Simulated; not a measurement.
# Mo2Ru: what a guessed cell relaxes into, part 3 of 3

Where does this trial cell of Mo2Ru go when cell and atoms are let free?

DFT PBE, scalar-relativistic, plane waves, PAW.

### Step 4. Spin check on a coarse mesh

Contents of input.yaml:

```yaml
crystal:
  lattice:
    - [2.7667153023, 0.0, 0.0]
    - [-1.3833576512, 2.3960457368, 0.0]
    - [0.0, 0.0, 13.7663759816]
  atoms:
    - { symbol: Mo, position: [0.3333333333, 0.6666666667, 0.0890269461], spin: 1.0 }
    - { symbol: Mo, position: [0.3333333333, 0.6666666667, 0.4109730539], spin: 1.0 }
    - { symbol: Mo, position: [0.6666666667, 0.3333333333, 0.9109730539], spin: 1.0 }
    - { symbol: Mo, position: [0.6666666667, 0.3333333333, 0.5890269461], spin: 1.0 }
    - { symbol: Ru, position: [0.3333333333, 0.6666666667, 0.75], spin: 1.0 }
    - { symbol: Ru, position: [0.6666666667, 0.3333333333, 0.25], spin: 1.0 }
basis:
  ecutwfc: 420
kpoints:
  mp_grid: { grid: [6, 6, 2] }
hamiltonian:
  xc: pbe
scf:
  occupations: { method: gaussian, width: 0.1 }
  lower_state_search: "off"
output:
  forces: true
  stress: true
  eigenvalues: true
  populations: true
magnetization:
  spin_polarized: true
```

Launch:

```console
> dft run input.yaml --threads 1 --pin off --max-ram 2560MiB --backend cpu --events-out ev --progress --plain --runs-dir out
```

Log (excerpt; [...] marks lines left out):

```text
[...]
SCF converged after 16 iterations
Magnetization: -0.0000 μB (44.0000 up, 44.0000 down)
Absolute magnetization: 0.0000 μB (∫|ρ↑−ρ↓|, with the PAW one-centre terms)
Spin contamination: 0.0000 ħ² per cell (⟨S²⟩ above its minimum at these occupations)
[...]
       -0.000000       0.032030       0.000000
        0.000000       0.000000       0.172067
  P = ⅓ Tr σ = 0.0787 GPa (0.787 kbar)
--- Band table (eV; the first three rows and the last of 28) ---
[...]
--- Löwdin populations: 6 sites ---
  site symbol       q [e]    m [muB]
     0     Mo     13.9171    -0.0000
     1     Mo     13.9171    -0.0000
     2     Mo     13.9171    -0.0000
     3     Mo     13.9171    -0.0000
     4     Ru     15.9475     0.0000
     5     Ru     15.9475     0.0000
  spilling = 0.004960 (of n_electrons = 88.000000)
```

It took 16 s on 1 thread of Arm Neoverse V1, shared host; peak memory 0.42 GiB.

Site by site:

| atom | Löwdin electrons |
| --- | --- |
| Mo1 | 13.92 |
| Mo2 | 13.92 |
| Mo3 | 13.92 |
| Mo4 | 13.92 |
| Ru5 | 15.95 |
| Ru6 | 15.95 |

The Löwdin counts miss 0.44 of the 88 electrons, which the atomic orbitals do not span, so they are no charges.

The same cell is solved with trial moments on Mo and Ru. The largest site moment that stays is 0.00 μB and the cell's total 0.00 μB. The workflow keeps spin only above 0.25 μB on a site, so the next run goes without spin.

### Step 5. Full relaxation

The end of the coarse run is made exact in the group found at a tolerance of 0.06 Å and reduced to its primitive cell.

Contents of input.yaml:

```yaml
crystal:
  lattice:
    - [2.7667153023, 0.0, 0.0]
    - [-1.3833576512, 2.3960457368, 0.0]
    - [0.0, 0.0, 13.7663759816]
  atoms:
    - { symbol: Mo, position: [0.3333333333, 0.6666666667, 0.0890269461] }
    - { symbol: Mo, position: [0.3333333333, 0.6666666667, 0.4109730539] }
    - { symbol: Mo, position: [0.6666666667, 0.3333333333, 0.9109730539] }
    - { symbol: Mo, position: [0.6666666667, 0.3333333333, 0.5890269461] }
    - { symbol: Ru, position: [0.3333333333, 0.6666666667, 0.75] }
    - { symbol: Ru, position: [0.6666666667, 0.3333333333, 0.25] }
basis:
  ecutwfc: 420
kpoints:
  mp_grid: { grid: [18, 18, 4] }
hamiltonian:
  xc: pbe
scf:
  occupations: { method: gaussian, width: 0.1 }
output:
  forces: true
  stress: true
  eigenvalues: true
relax:
  adjacent_minimum: "off"
  f_tol: 0.01
  max_steps: 80
  cell: { stress_tol: 0.05 }
```

Launch:

```console
> dft run input.yaml --threads 1 --pin off --max-ram 2560MiB --backend cpu --events-out ev --progress --plain --runs-dir out
```

Log:

```text
Warning: RAYON_NUM_THREADS=1 ignored (pool sized by the plan → 1); use --threads N
[... 9 set-up lines as earlier in the session ...]
Crystal: 6 atoms, lattice volume = 91.260 Å³
Basis set: ecut = 420 eV, 1811 PW (Γ), exchange–correlation on 40×40×192 points (8 copies of the dense FFT grid, shifted against one another)
Bands: 53, of which v1, the nominal top of the filled ones, is band 44 counted from 1 (43 counted from 0)
[... 1 set-up line as earlier in the session ...]
Space group: P63/mmc (ITA 194), of the structure as read, at distance tolerance 4.5e-5 Å
k-points: 111 of 1296
[... 8 set-up lines as earlier in the session ...]
SCF iter   1: F=—  HF=-31580.447477 eV  |F-HF|=—  |Δ(HF+E_count)|=         —  Δρ=1.34e-2  dr2=3.91e-1  ethr=1.77e-3  ⟨swp⟩=4.7  Hψ=18293  notcnv=0
preconditioner: auto → Kerker (q_TF=auto, 2.712 Å⁻¹)  [metal: Δε(μ)=0.009 eV  Ē_g=4.251 eV  σ=0.100 eV  W_gap=0.05  n_scr=28 (ndim 8)  ℏωp=24.6 eV  f_vac=0.000  D(μ)=6.55/eV (n_scr^D=80)]
SCF iter   2: F=—  HF=-31580.428785 eV  |F-HF|=—  |Δ(HF+E_count)|=   1.87e-2  Δρ=6.85e-3  dr2=1.05e-1  ethr=4.44e-4  ⟨swp⟩=1.0  Hψ=6771  notcnv=0
SCF iter   3: F=—  HF=-31580.421106 eV  |F-HF|=—  |Δ(HF+E_count)|=   7.68e-3  Δρ=1.09e-3  dr2=2.58e-3  ethr=1.20e-4  ⟨swp⟩=1.6  Hψ=5891  notcnv=0
SCF iter   4: F=—  HF=-31580.420851 eV  |F-HF|=—  |Δ(HF+E_count)|=   2.55e-4  Δρ=2.10e-4  dr2=4.79e-5  ethr=2.93e-6  ⟨swp⟩=2.0  Hψ=7581  notcnv=0
SCF iter   5: F=—  HF=-31580.420866 eV  |F-HF|=—  |Δ(HF+E_count)|=   1.51e-5  Δρ=4.76e-5  dr2=1.62e-6  ethr=5.45e-8  ⟨swp⟩=2.1  Hψ=9893  notcnv=0
SCF iter   6: F=—  HF=-31580.420866 eV  |F-HF|=—  |Δ(HF+E_count)|=   1.67e-7  Δρ=9.01e-6  dr2=1.22e-7  ethr=1.14e-10  ⟨swp⟩=7.7  Hψ=24873  notcnv=0
SCF iter   7: F=-31580.420866 eV  HF=-31580.420866 eV  |F-HF|=1.94e-9  |Δ(HF+E_count)|=   9.79e-9  Δρ=2.28e-6  dr2=4.31e-9  ethr=1.14e-10  ⟨swp⟩=3.2  Hψ=16224  notcnv=0
SCF 1 converged in 7 iterations: F = -31580.420866 eV  dr2 = 4.31e-9
relax step   1: F+E_penalty+E_count = -31580.42086598 eV  Δ(F+E_penalty+E_count) = +0.000e0 eV  max|allowed force component| = 4.740e-2 eV/Å  Δτ_max = 0.0000 Å  P = +0.106 GPa  Ω = 91.260 Å³  (7 SCF iters, dr2 threshold 1.00e-7 eV, accepted)
Crystal: 6 atoms, lattice volume = 91.554 Å³
Basis set: ecut = 420 eV, 1799 PW (Γ), exchange–correlation on 40×40×192 points (8 copies of the dense FFT grid, shifted against one another)
[... 2 set-up lines as earlier in the session ...]
iter 1 solved again at ethr=2.20e-5 eV; its pass at ethr=3.10e-3 eV (dr2=1.94e-2 eV) is discarded
SCF iter   1: F=—  HF=-31580.419577 eV  |F-HF|=—  |Δ(HF+E_count)|=         —  Δρ=2.37e-3  dr2=1.94e-2  ethr=2.20e-5  ⟨swp⟩=2.1  Hψ=22802  notcnv=0
preconditioner: auto → Kerker (q_TF=auto, 2.710 Å⁻¹)  [metal: Δε(μ)=0.007 eV  Ē_g=4.239 eV  σ=0.100 eV  W_gap=0.04  n_scr=28 (ndim 8)  ℏωp=24.5 eV  f_vac=0.000  D(μ)=6.46/eV (n_scr^D=80)]
SCF iter   2: F=—  HF=-31580.418786 eV  |F-HF|=—  |Δ(HF+E_count)|=   7.91e-4  Δρ=1.18e-3  dr2=5.61e-3  ethr=2.20e-5  ⟨swp⟩=1.0  Hψ=5883  notcnv=0
SCF iter   3: F=—  HF=-31580.418402 eV  |F-HF|=—  |Δ(HF+E_count)|=   3.84e-4  Δρ=1.97e-4  dr2=1.97e-4  ethr=6.38e-6  ⟨swp⟩=1.2  Hψ=5906  notcnv=0
SCF iter   4: F=—  HF=-31580.418385 eV  |F-HF|=—  |Δ(HF+E_count)|=   1.62e-5  Δρ=4.97e-5  dr2=9.94e-6  ethr=2.24e-7  ⟨swp⟩=2.0  Hψ=7571  notcnv=0
SCF iter   5: F=—  HF=-31580.418384 eV  |F-HF|=—  |Δ(HF+E_count)|=   1.20e-6  Δρ=1.91e-5  dr2=5.91e-7  ethr=1.13e-8  ⟨swp⟩=2.0  Hψ=7690  notcnv=0
SCF iter   6: F=-31580.418384 eV  HF=-31580.418384 eV  |F-HF|=1.92e-9  |Δ(HF+E_count)|=   5.73e-8  Δρ=2.80e-6  dr2=6.71e-9  ethr=2.44e-10  ⟨swp⟩=5.8  Hψ=19049  notcnv=0
SCF 2 converged in 6 iterations: F = -31580.418384 eV  dr2 = 6.71e-9
relax step   2: F+E_penalty+E_count = -31580.41838407 eV  Δ(F+E_penalty+E_count) = +2.482e-3 eV  max|allowed force component| = 1.423e-1 eV/Å  Δτ_max = 0.0098 Å  P = -0.513 GPa  Ω = 91.554 Å³  energy of the carried Pulay correction = -9.312e-5 eV  (6 SCF iters, dr2 threshold 2.15e-7 eV, rejected (line search))
Crystal: 6 atoms, lattice volume = 91.320 Å³
iter 1 solved again at ethr=1.23e-5 eV; its pass at ethr=3.10e-3 eV (dr2=1.09e-2 eV) is discarded
SCF iter   1: F=—  HF=-31580.421777 eV  |F-HF|=—  |Δ(HF+E_count)|=         —  Δρ=1.77e-3  dr2=1.09e-2  ethr=1.23e-5  ⟨swp⟩=1.6  Hψ=19953  notcnv=0
preconditioner: auto → Kerker (q_TF=auto, 2.712 Å⁻¹)  [metal: Δε(μ)=0.001 eV  Ē_g=4.240 eV  σ=0.100 eV  W_gap=0.01  n_scr=28 (ndim 8)  ℏωp=24.6 eV  f_vac=0.000  D(μ)=6.50/eV (n_scr^D=80)]
SCF iter   2: F=—  HF=-31580.421365 eV  |F-HF|=—  |Δ(HF+E_count)|=   4.12e-4  Δρ=8.95e-4  dr2=3.27e-3  ethr=1.23e-5  ⟨swp⟩=1.0  Hψ=5883  notcnv=0
SCF iter   3: F=—  HF=-31580.421152 eV  |F-HF|=—  |Δ(HF+E_count)|=   2.13e-4  Δρ=1.40e-4  dr2=8.38e-5  ethr=3.72e-6  ⟨swp⟩=1.3  Hψ=5940  notcnv=0
SCF iter   4: F=—  HF=-31580.421155 eV  |F-HF|=—  |Δ(HF+E_count)|=   3.36e-6  Δρ=3.59e-5  dr2=3.62e-6  ethr=9.52e-8  ⟨swp⟩=2.2  Hψ=8243  notcnv=0
SCF iter   5: F=—  HF=-31580.421154 eV  |F-HF|=—  |Δ(HF+E_count)|=   1.04e-6  Δρ=1.25e-5  dr2=1.96e-7  ethr=4.11e-9  ⟨swp⟩=2.1  Hψ=9537  notcnv=0
SCF iter   6: F=—  HF=-31580.421154 eV  |F-HF|=—  |Δ(HF+E_count)|=   2.30e-8  Δρ=2.12e-6  dr2=3.76e-9  ethr=2.23e-10  ⟨swp⟩=2.1  Hψ=8179  notcnv=0
SCF iter   7: F=—  HF=-31580.421154 eV  |F-HF|=—  |Δ(HF+E_count)|=  3.89e-10  Δρ=4.36e-7  dr2=1.69e-10  ethr=4.28e-12  ⟨swp⟩=2.1  Hψ=9198  notcnv=0
SCF iter   8: F=-31580.421154 eV  HF=-31580.421154 eV  |F-HF|=3.64e-12  |Δ(HF+E_count)|=  2.18e-11  Δρ=7.95e-8  dr2=3.76e-12  ethr=1.00e-12  ⟨swp⟩=4.9  Hψ=20176  notcnv=0
SCF 3 converged in 8 iterations: F = -31580.421154 eV  dr2 = 3.76e-12
relax step   3: F+E_penalty+E_count = -31580.42115417 eV  Δ(F+E_penalty+E_count) = -2.882e-4 eV  max|allowed force component| = 1.638e-3 eV/Å  Δτ_max = 0.0025 Å  P = -0.015 GPa  Ω = 91.320 Å³  energy of the carried Pulay correction = -1.921e-5 eV  (8 SCF iters, accepted)
[... 1 set-up line as earlier in the session ...]
iter 1 solved again at ethr=7.77e-8 eV; its pass at ethr=3.10e-3 eV (dr2=6.84e-5 eV) is discarded
SCF iter   1: F=—  HF=-31580.421162 eV  |F-HF|=—  |Δ(HF+E_count)|=         —  Δρ=2.94e-6  dr2=1.80e-9  ethr=7.77e-8  ⟨swp⟩=3.0  Hψ=34680  notcnv=0
eigensolver tolerance schedule: the retry pair's looser diagonalisation over-reported the residual by 38065.42 of it (diagonalisation noise at 20.70 of the residual, at the tolerance the schedule requests for it); recorded, not acted on — ethr = c·dr2/N_el stays at c = 1.0e-1
preconditioner: auto → Kerker (q_TF=auto, 2.712 Å⁻¹)  [metal: Δε(μ)=0.002 eV  Ē_g=4.244 eV  σ=0.100 eV  W_gap=0.01  n_scr=28 (ndim 8)  ℏωp=24.6 eV  f_vac=0.000  D(μ)=6.50/eV (n_scr^D=80)]
SCF iter   2: F=—  HF=-31580.421177 eV  |F-HF|=—  |Δ(HF+E_count)|=   1.52e-5  Δρ=1.60e-6  dr2=3.92e-10  ethr=2.04e-12  ⟨swp⟩=3.0  Hψ=14823  notcnv=0
SCF iter   3: F=—  HF=-31580.421177 eV  |F-HF|=—  |Δ(HF+E_count)|=  1.13e-10  Δρ=6.51e-7  dr2=6.68e-11  ethr=1.00e-12  ⟨swp⟩=1.0  Hψ=5884  notcnv=0
iter 4 did not close the SCF: its close was put off for the readings that it lacked (scf_convergence_deferred on its scf_iter line)
SCF iter   4: F=-31580.421177 eV  HF=-31580.421177 eV  |F-HF|=3.64e-12  |Δ(HF+E_count)|=  2.91e-11  Δρ=5.17e-8  dr2=2.21e-12  ethr=1.00e-12  ⟨swp⟩=1.0  Hψ=5883  notcnv=0
iter 5 did not close the SCF: its close was put off for the readings that it lacked (scf_convergence_deferred on its scf_iter line)
SCF iter   5: F=-31580.421177 eV  HF=-31580.421177 eV  |F-HF|=7.28e-12  |Δ(HF+E_count)|=  3.64e-12  Δρ=1.62e-8  dr2=3.46e-13  ethr=1.00e-12  ⟨swp⟩=1.0  Hψ=5883  notcnv=0
iter 6 did not close the SCF: its close was put off for the readings that it lacked (scf_convergence_deferred on its scf_iter line)
SCF iter   6: F=-31580.421177 eV  HF=-31580.421177 eV  |F-HF|=0.00e0  |Δ(HF+E_count)|=    0.00e0  Δρ=6.24e-9  dr2=5.89e-14  ethr=1.00e-12  ⟨swp⟩=1.0  Hψ=5883  notcnv=0
iter 7 did not close the SCF: its close was put off for the readings that it lacked (scf_convergence_deferred on its scf_iter line)
SCF iter   7: F=-31580.421177 eV  HF=-31580.421177 eV  |F-HF|=7.28e-12  |Δ(HF+E_count)|=  7.28e-12  Δρ=3.23e-9  dr2=8.83e-15  ethr=1.00e-12  ⟨swp⟩=1.0  Hψ=5883  notcnv=0
SCF iter   8: F=-31580.421177 eV  HF=-31580.421177 eV  |F-HF|=1.09e-11  |Δ(HF+E_count)|=  1.09e-11  Δρ=1.33e-9  dr2=2.24e-15  ethr=1.00e-12  ⟨swp⟩=1.6  Hψ=12406  notcnv=0
SCF 4 converged in 8 iterations: F = -31580.421177 eV  dr2 = 2.24e-15
relax step   4: F+E_penalty+E_count = -31580.42117687 eV  Δ(F+E_penalty+E_count) = -2.269e-5 eV  max|allowed force component| = 1.632e-3 eV/Å  Δτ_max = 0.0000 Å  P = -0.015 GPa  Ω = 91.320 Å³  stress off target by 2.56e-2 GPa  SCF on the basis re-selected at this cell (its energy is not comparable with the rows above)  (8 SCF iters)
basis re-selected at this cell: Δ(F+E_penalty+E_count) = -2.269e-5 eV, ΔP = -0.000 GPa vs the last step (what re-selecting the basis moved, of the pressure what is left beyond the Pulay correction that the steps carried, after the strain that the cell walked since its last selection, with what the two solves' SCF thresholds leave and, on support functions, any second-order correction that the steps lacked; it is no measure of the basis error at this ecutwfc). This SCF's stress stands 2.56e-2 GPa from its target on what of the cell is left free (relax.cell.stress_tol is 5.00e-2 GPa) and its largest allowed force component is 1.63e-3 eV/Å (relax.f_tol is 1.00e-2 eV/Å): within both
SCF converged after 8 iterations
Free energy (F): -31580.421177 eV
Harris-Foulkes:  -31580.421177 eV  (|F-HF|=1.09e-11)
Internal energy: -31580.388660 eV  (E = F + TS)
E sigma→0 (E₀):  -31580.404919 eV
Entropy (-TS):   -0.032517 eV (-5.419 meV/atom)
Fermi energy:    21.043165 eV
--- Per-component energies (eV) ---
  E_band       = -370.222655
  E_kinetic    = 2792.792386
  E_local      = -6049.216852  (includes V_loc(G=0)·N_el)
  E_nonlocal   = 1258.500649
  E_hartree    = 2020.799288
  E_xc         = -1114.669477
  E_vxc        = -1393.982702  (∫ρ·V_xc dr)
  E_paw        = -19726.960090  (= ΣΔE_a)
  E_vpaw       = -1019.914528  (= ΣTr[D̂ρ^β])
  E_aug_tail   = -0.000182  (compensation charges beyond the density's cutoff)
  E_ewald      = -10761.634382
  E_smearing   = -0.032517  (= −TS)
  E_closure    = 0.000000  (closes the sum)
  Σ components = -31580.421177   (vs F -31580.421177, Δ=0.00e0)
--- Forces (eV/Å), atoms counted from 1 ---
  atom   1  Mo     0.00000000     0.00000000    -0.00163236
  atom   2  Mo     0.00000000     0.00000000     0.00163236
  atom   3  Mo    -0.00000000    -0.00000000     0.00163236
  atom   4  Mo     0.00000000    -0.00000000    -0.00163236
  atom   5  Ru    -0.00000000     0.00000000     0.00000000
  atom   6  Ru    -0.00000000    -0.00000000     0.00000000
  max |Σ_I F_I| component: 3.47e-18 eV/Å
--- Stress (GPa, compression-positive) ---
       -0.025588       0.000000      -0.000000
        0.000000      -0.025588      -0.000000
       -0.000000      -0.000000       0.004878
  P = ⅓ Tr σ = -0.0154 GPa (-0.154 kbar)
--- Band table (eV; the first three rows and the last of 111) ---
  k-point 0: bands = ["-51.4824", "-51.4824", "-39.7810", "-39.7795", "-39.7074", "-39.7059", "-21.4818", "-21.4808", "-21.1657", "-21.1657", "-21.1657", "-21.1657", "-14.1295", "-14.0910", "-13.6308", "-13.5917", "-13.1569", "-13.1569", "-13.1562", "-13.1562", "-13.1071", "-13.1071", "-13.1063", "-13.1063", "13.9785", "14.8210", "15.1848", "15.9170", "15.9625", "16.3239", "19.0352", "19.0352", "19.0862", "19.0862", "19.1291", "19.1614", "19.5219", "19.7596", "19.7871", "19.7871", "20.0432", "20.0432", "20.4607", "20.4607", "20.5631", "20.7590", "20.7590", "21.3400", "21.3400", "21.7200", "21.7200", "22.3486", "23.1685"]
  k-point 1: bands = ["-51.4824", "-51.4824", "-39.7808", "-39.7797", "-39.7072", "-39.7061", "-21.4817", "-21.4810", "-21.1657", "-21.1657", "-21.1657", "-21.1657", "-14.1242", "-14.0970", "-13.6247", "-13.5970", "-13.1568", "-13.1568", "-13.1563", "-13.1563", "-13.1069", "-13.1069", "-13.1064", "-13.1064", "14.0481", "14.5583", "15.4612", "15.8842", "15.9929", "16.2595", "19.0424", "19.0424", "19.0784", "19.0784", "19.0839", "19.2735", "19.4435", "19.5201", "19.8136", "19.8136", "19.9863", "19.9863", "20.5241", "20.5241", "20.7265", "20.7265", "20.9800", "21.3876", "21.3876", "21.6537", "21.6537", "22.1486", "23.2399"]
  k-point 2: bands = ["-51.4824", "-51.4824", "-39.7803", "-39.7803", "-39.7066", "-39.7066", "-21.4813", "-21.4813", "-21.1657", "-21.1657", "-21.1657", "-21.1657", "-14.1110", "-14.1110", "-13.6105", "-13.6105", "-13.1566", "-13.1566", "-13.1566", "-13.1566", "-13.1067", "-13.1067", "-13.1067", "-13.1067", "14.2502", "14.2502", "15.7566", "15.7566", "16.1036", "16.1036", "19.0601", "19.0601", "19.0601", "19.0601", "19.1726", "19.1726", "19.4052", "19.4052", "19.8875", "19.8875", "19.8875", "19.8875", "20.6380", "20.6380", "20.6380", "20.6380", "21.5118", "21.5118", "21.5118", "21.5118", "21.6300", "21.6300", "23.3969"]
  k-point 110: bands = ["-51.3909", "-51.3909", "-39.5254", "-39.5254", "-39.5252", "-39.5252", "-21.5926", "-21.5926", "-21.5842", "-21.5842", "-21.3741", "-21.3741", "-14.0427", "-14.0427", "-14.0329", "-14.0329", "-14.0192", "-14.0192", "-13.9158", "-13.9158", "-13.6174", "-13.6174", "-13.6044", "-13.6044", "16.8212", "16.8212", "17.4379", "17.4379", "17.7680", "17.7680", "17.8501", "17.8501", "17.9031", "17.9031", "18.6730", "18.6730", "19.3544", "19.3544", "19.4710", "19.4710", "19.8136", "19.8136", "21.0188", "21.0188", "21.2480", "21.2480", "22.9917", "22.9917", "23.0824", "23.0824", "23.7910", "23.7910", "24.0714"]
--- Relaxed structure (3 steps of the walk, 2 accepted, 1 SCFs on fresh bases) ---
  F+E_penalty+E_count = -31580.42117687 eV   max|allowed force component| = 1.632e-3 eV/Å   (the final SCF, on the basis selected at the relaxed cell)
  cell:  # Å, volume = 91.3204 Å³
    - [2.766319081832105, 2.886343029770445e-11, 0.0]
    - [-1.3831595409410489, 2.395702599825815, 0.0]
    - [0.0, 0.0, 13.779476282861632]
  atoms:
    - { symbol: Mo, position: [0.33333333333333326, 0.6666666666666665, 0.08920673699710255] }
    - { symbol: Mo, position: [0.33333333333333326, 0.6666666666666665, 0.4107932630028975] }
    - { symbol: Mo, position: [0.6666666666666666, 0.33333333333333326, 0.9107932630028974] }
    - { symbol: Mo, position: [0.6666666666666666, 0.33333333333333326, 0.5892067369971025] }
    - { symbol: Ru, position: [0.33333333333333326, 0.6666666666666665, 0.7499999999999999] }
    - { symbol: Ru, position: [0.6666666666666666, 0.33333333333333326, 0.25] }
```

Run time: 2.1 min. Hardware: 1 thread of Arm Neoverse V1, shared host; peak memory 0.63 GiB.

Step by step:

| step | E - E(step 1) (eV/cell) | largest force component (eV/Å) | pressure (GPa) | volume (Å³) |
| --- | --- | --- | --- | --- |
| 1 | 0.0000 | 0.0474 | 0.11 | 91.26 |
| 2 | 0.0025 | 0.1423 | -0.51 | 91.55 |
| 3 | -0.0003 | 0.0016 | -0.02 | 91.32 |
| 4 | -0.0003 | 0.0016 | -0.02 | 91.32 |

Step 1 is the start. Step 4 repeats the geometry before it on a plane-wave basis chosen anew for that cell, so its energy need not be comparable with the rows above. Step 2 was tried and not accepted.

|  | before | after | change |
| --- | --- | --- | --- |
| a (Å) | 2.767 | 2.766 | 0.0 % |
| b (Å) | 2.767 | 2.766 | 0.0 % |
| c (Å) | 13.766 | 13.779 | +0.1 % |
| volume (Å³/atom) | 15.21 | 15.22 | +0.1 % |
| shortest distance (Å) | 2.732 | 2.731 | 0.0 % |
| space group (0.01 Å) | P6_3/mmc | P6_3/mmc | same |

Forces and stress were held to the start's 24 operations: a distortion of lower symmetry was not tested.

### Step 6. Results

The summary covers parts 1 to 3. Changes of volume or cell count from the first structure of part 1.

| quantity | value |
| --- | --- |
| symmetry at the end (tolerance 0.05 Å) | space group P6_3/mmc (No. 194) |
| conventional cell | a = 2.766 Å, b = 2.766 Å, c = 13.779 Å, α = 90.00°, β = 90.00°, γ = 120.00° |
| volume | 15.22 Å³/atom |
| energy over the elements | +0.18 eV/atom |
| gap on the mesh | none (metal) |

The space group P6_3/mmc (No. 194) is kept, and the volume per atom shrinks by 7.5 % from the first guess. With a positive formation energy it can't be a ground state. No finished test with a distortion of lower symmetry is shown, so the end may be a saddle point. Other magnetic orders were not searched.
